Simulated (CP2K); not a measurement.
# CHF3OSi (SMILES FC1O[Si]1(F)F) at GFN1-xTB, part 2 of 2

CP2K 2026.2. Earlier steps stand in the parts before.

## 3. The doublet cation, same level

Contents of mol.inp:

```
&GLOBAL
 PROJECT mol
 RUN_TYPE ENERGY
 PRINT_LEVEL MEDIUM
&END GLOBAL

&FORCE_EVAL
 METHOD QUICKSTEP
 &DFT
  CHARGE 1
  MULTIPLICITY 2
  SPIN_POLARIZED T
  &QS
   METHOD XTB
   EPS_DEFAULT 1.0E-10
   &XTB
    GFN_TYPE 1
    CHECK_ATOMIC_CHARGES F
   &END XTB
  &END QS
  ! no periodic images
  &POISSON
   PERIODIC NONE
   POISSON_SOLVER ANALYTIC
  &END POISSON
  ! self-consistent field
  &SCF
   SCF_GUESS ATOMIC
   EPS_SCF 1.0E-06
   MAX_SCF 150
   ADDED_MOS 8
   &DIAGONALIZATION
    ALGORITHM STANDARD
   &END DIAGONALIZATION
   &MIXING
    METHOD BROYDEN_MIXING
    ALPHA 0.2
    NBUFFER 8
   &END MIXING
  &END SCF
  ! extra output
  &PRINT
   &MOMENTS
    PERIODIC F
    REFERENCE COM
    MAX_MOMENT 1
   &END MOMENTS
   &MO ON
    ENERGIES T
    OCCUPATION_NUMBERS T
    NDIGITS 6
    &EACH
     QS_SCF 0
    &END EACH
    ADD_LAST NUMERIC
   &END MO
   &HIRSHFELD OFF
   &END HIRSHFELD
  &END PRINT
 &END DFT
 &SUBSYS
  &CELL
   ABC [angstrom] 12.8 13.3 12.5
   PERIODIC NONE
  &END CELL
  &COORD
   F      0.212270    -1.735320     1.009990
   C      0.442870    -0.863930     0.013400
   O      0.977760     0.427000     0.520510
   Si    -0.480070     0.716520    -0.128880
   F     -0.566730     1.571200    -1.456500
   F     -1.686790     1.195330     0.766230
   H      1.100700    -1.310790    -0.724750
  &END COORD
  &TOPOLOGY
   &CENTER_COORDINATES
   &END CENTER_COORDINATES
  &END TOPOLOGY
 &END SUBSYS
&END FORCE_EVAL
```

Run with:

```
OMP_NUM_THREADS=1 cp2k.psmp -i mol.inp > mol.out 2>&1
```

Standard output:

```text
CP2K| version string:                                       CP2K version 2026.2
 CP2K| Input file name                                                   mol.inp

 GLOBAL| Basis set file name                                           BASIS_SET
 GLOBAL| Potential file name                                           POTENTIAL
 GLOBAL| Coordinate file name                                      __STD_INPUT__
 GLOBAL| Method name                                                        CP2K
 GLOBAL| Project name                                                        mol
 GLOBAL| Run type                                                         ENERGY
 GLOBAL| FFT library                                                       FFTW3
 GLOBAL| Diagonalization library                                       ScaLAPACK
 GLOBAL| Global print level                                               MEDIUM
 GLOBAL| Total number of message passing processes                             1
 GLOBAL| Number of threads for this process                                    1
 GLOBAL| CPU model name                                 Intel(R) Xeon(R) 6975P-C

 CELL| Volume [angstrom^3]:                                          2128.000000
 CELL| Vector a [angstrom]:      12.800     0.000     0.000   |a| =    12.800000
 CELL| Vector b [angstrom]:       0.000    13.300     0.000   |b| =    13.300000
 CELL| Vector c [angstrom]:       0.000     0.000    12.500   |c| =    12.500000
 CELL| Angle (b,c), alpha [degree]:                                    90.000000
 CELL| Angle (a,c), beta  [degree]:                                    90.000000
 CELL| Angle (a,b), gamma [degree]:                                    90.000000
 CELL| Numerically orthorhombic:                                             YES
 CELL| Periodicity                                                          NONE

 GENERATE|  Preliminary Number of Bonds generated:                             0
 GENERATE|  Achieved consistency in connectivity generation.

 xTB| Parameter file                                             xTB1_parameters
 xTB| Basis expansion STO-NG                                                   6
 xTB| Basis expansion STO-NG for Hydrogen                                      4
 xTB| Repulsive pair potential accuracy                               0.1000E-09
 xTB| Repulsive enhancement factor                                      0.000000
 xTB| Halogen interaction potential                                            T
 xTB| Halogen interaction potential cutoff radius                         20.000
 xTB| Nonbonded interactions                                                   F
 xTB| vdW potential type:                                              DFTD3(BJ)
 xTB| D3 Dispersion: Parameter                                         dftd3.dat
 xTB| Huckel constants ks kp kd                        1.850     2.250     2.000
 xTB| Huckel constants ksp k2sh                                  2.080     2.850
 xTB| Mataga-Nishimoto exponent                                            2.000
 xTB| Repulsion potential exponent                                         1.500
 xTB| Coordination number scaling kcn(s) kcn(p) kc     0.006    -0.003    -0.005
 xTB| Electronegativity scaling                                           -0.007
 xTB| Halogen potential scaling kxr kx2                          1.300     0.440
 xTB| SCC mixer:                                                       AUTO
 xTB| tblite accuracy:                                                 1.000E+00
 xTB| tblite SCC mixer damping:                                            0.400
 xTB| tblite SCC mixer iterations:                                           250
 xTB| tblite SCC mixer memory:                                               250
 xTB| tblite SCC mixer solver:                                         GVD
 xTB| tblite SCC mixer omega0:                                         1.000E-02
 xTB| tblite SCC mixer min weight:                                     1.000E+00
 xTB| tblite SCC mixer max weight:                                     1.000E+05
 xTB| tblite SCC mixer weight factor:                                  1.000E-02

 vdW POTENTIAL|                                                   Pair Potential
 vdW POTENTIAL|          DFT-D3 (Version 3.1)
 vdW POTENTIAL|          Potential Form: S. Grimme et al, JCP 132: 154104 (2010)
 vdW POTENTIAL|          BJ Damping: S. Grimme et al, JCC 32: 1456 (2011)
 vdW POTENTIAL|          Cutoff Radius [Bohr]:                             15.00
 vdW POTENTIAL|          s6 Scaling Factor:                               1.0000
 vdW POTENTIAL|          a1 Damping Factor:                               0.6300
 vdW POTENTIAL|          s8 Scaling Factor:                               2.4000
 vdW POTENTIAL|          a2 Damping Factor:                               5.0000
 vdW POTENTIAL|          Cutoff for CN calculation:                   0.1000E-05

 ATOMIC KIND INFORMATION

  1. Atomic kind: F                                     Number of atoms:       3

     Orbital Basis Set                                           Fluorine_STO-6G

       Number of orbital shell sets:                                           2
       Number of orbital shells:                                               2
       Number of primitive Cartesian functions:                               12
       Number of Cartesian basis functions:                                    4
       Number of spherical basis functions:                                    4
       Norm type:                                                              2

[... 141 lines left out ...]
  Step     Update method      Time    Convergence         Total energy    Change
[... 74 lines left out ...]
  *** SCF run converged in    72 steps ***

  Core Hamiltonian energy:                                    -24.44816665397544
  Repulsive potential energy:                                   0.09268899256440
  Electronic energy:                                            0.13112193448753
  DFTB3 3rd order energy:                                       0.03393914001463
  Dispersion energy:                                           -0.00170651172401
  Correction for halogen bonding:                               0.00000000000000

  Total energy:                                               -24.19212309863289

 MULLIKEN POPULATION ANALYSIS

 # Atom  Element  Kind  Atomic population (alpha,beta)   Net charge  Spin moment
      1   F          1           3.622102     3.481876    -0.103977     0.140226
      5   F          1           3.551986     3.529023    -0.081009     0.022962
      6   F          1           3.544525     3.523251    -0.067776     0.021274
      2   C          2           1.926879     1.570507     0.502614     0.356372
      3   O          3           3.243035     3.020985    -0.264020     0.222050
      4   Si         4           1.677848     1.482661     0.839491     0.195187
      7   H          5           0.433626     0.391697     0.174677     0.041929
 # Total charge and spin        18.000000    17.000000     1.000000

 TB_DIPOLE| Dipole type                                             non-periodic
 TB_DIPOLE| Ref. Point [Bohr]      12.14798766      13.29893086      12.40182551
 TB_DIPOLE| Moment [a.u.]           0.29567757      -0.95942435      -0.93342502
 TB_DIPOLE| Moment [Debye]          0.75153736      -2.43861322      -2.37252954
 TB_DIPOLE| Derivative [a.u.]       0.00000000       0.00000000       0.00000000

 MO| ALPHA EIGENVALUES AND OCCUPATION NUMBERS
 MO|
 MO|  Index      Eigenvalue [a.u.]        Eigenvalue [eV]             Occupation
 MO|      1              -1.146323             -31.193027               1.000000
 MO|      2              -1.110568             -30.220099               1.000000
 MO|      3              -1.107534             -30.137525               1.000000
[... 22 lines of this table left out ...]
 MO|     26              -0.168814              -4.593660               0.000000
 MO| Sum:                                                              18.000000
 MO| E(Fermi):           -0.709103 a.u.        -19.295668 eV
 MO| Band gap:            0.182080 a.u.          4.954639 eV

 MO| BETA EIGENVALUES AND OCCUPATION NUMBERS
 MO|
 MO|  Index      Eigenvalue [a.u.]        Eigenvalue [eV]             Occupation
 MO|      1              -1.146323             -31.193027               1.000000
 MO|      2              -1.110568             -30.220099               1.000000
 MO|      3              -1.107534             -30.137525               1.000000
[... 21 lines of this table left out ...]
 MO|     25              -0.184676              -5.025282               0.000000
 MO| Sum:                                                              17.000000
 MO| E(Fermi):           -0.782364 a.u.        -21.289203 eV
 MO| Band gap:            0.073261 a.u.          1.993536 eV

 ENERGY| Total FORCE_EVAL ( QS ) energy [hartree]            -24.192123098632894

 MEMORY| Estimated peak process memory [MiB]                                 201

 -------------------------------------------------------------------------------
 ----                             MULTIGRID INFO                            ----
 -------------------------------------------------------------------------------
 total grid count     :          4970              cutoff [a.u.]            1.00

 -------------------------------------------------------------------------------
 -                                                                             -
 -                                T I M I N G                                  -
 -                                                                             -
 -------------------------------------------------------------------------------
 SUBROUTINE                       CALLS  ASD         SELF TIME        TOTAL TIME
                                MAXIMUM       AVERAGE  MAXIMUM  AVERAGE  MAXIMUM
 CP2K                                 1  1.0    0.005    0.005    0.174    0.174
 qs_energies                          1  2.0    0.000    0.000    0.119    0.119
 scf_env_do_scf                       1  3.0    0.000    0.000    0.116    0.116
 scf_env_do_scf_inner_loop           72  4.0    0.003    0.003    0.116    0.116
 qs_scf_new_mos                      72  5.0    0.001    0.001    0.099    0.099
 calculate_dm_sparse                146  6.0    0.000    0.000    0.059    0.059
 cp_dbcsr_plus_fm_fm_t              146  7.0    0.001    0.001    0.058    0.058
 qs_init_subsys                       1  2.0    0.001    0.001    0.050    0.050
 dbcsr_multiply_generic             146  8.0    0.003    0.003    0.044    0.044
 qs_dispersion_pairpot_init           1  3.0    0.043    0.043    0.044    0.044
 eigensolver                        145  6.0    0.003    0.003    0.026    0.026
 make_m2s                           292  9.0    0.002    0.002    0.025    0.025
 cp_fm_syevd                        145  7.0    0.000    0.000    0.019    0.019
 dbcsr_complete_redistribute        437  8.3    0.007    0.007    0.017    0.017
 copy_dbcsr_to_fm                   146  6.0    0.001    0.001    0.015    0.015
 -------------------------------------------------------------------------------

 -------------------------------------------------------------------------------
```

Wall time 1 s (1 thread of Intel Xeon 6975P-C (Granite Rapids), shared host); peak memory 0.19 GiB.

## 4. What came out

What follows sums up all 2 parts.

At GFN1-xTB:

| quantity | value |
| --- | --- |
| singlet CHF3OSi: total energy | -24.76615 Eh |
| singlet CHF3OSi: dipole moment (from atomic charges alone) | 2.40 D |
| singlet CHF3OSi: HOMO energy | -11.98 eV |
| singlet CHF3OSi: LUMO energy | -7.07 eV |
| singlet CHF3OSi: HOMO–LUMO gap | 4.91 eV |
| singlet CHF3OSi: dispersion energy | -4.48 kJ/mol |
| doublet cation: total energy | -24.19212 Eh |
| doublet cation: HOMO energy (highest over α and β) | -19.30 eV |
| doublet cation: LUMO energy (lowest over α and β) | -19.30 eV |
| doublet cation: dispersion energy | -4.48 kJ/mol |
| vertical ionisation energy (to the doublet cation) | 15.620 eV |

**Reading.** Removing an electron at fixed nuclei costs 15.62 eV (360 kcal/mol). xTB total energies overstate such differences by several eV unless an empirical shift is taken off; none is applied here. The dipole (singlet CHF3OSi) comes from point charges on the atoms alone, without atomic dipoles, so it is partial.
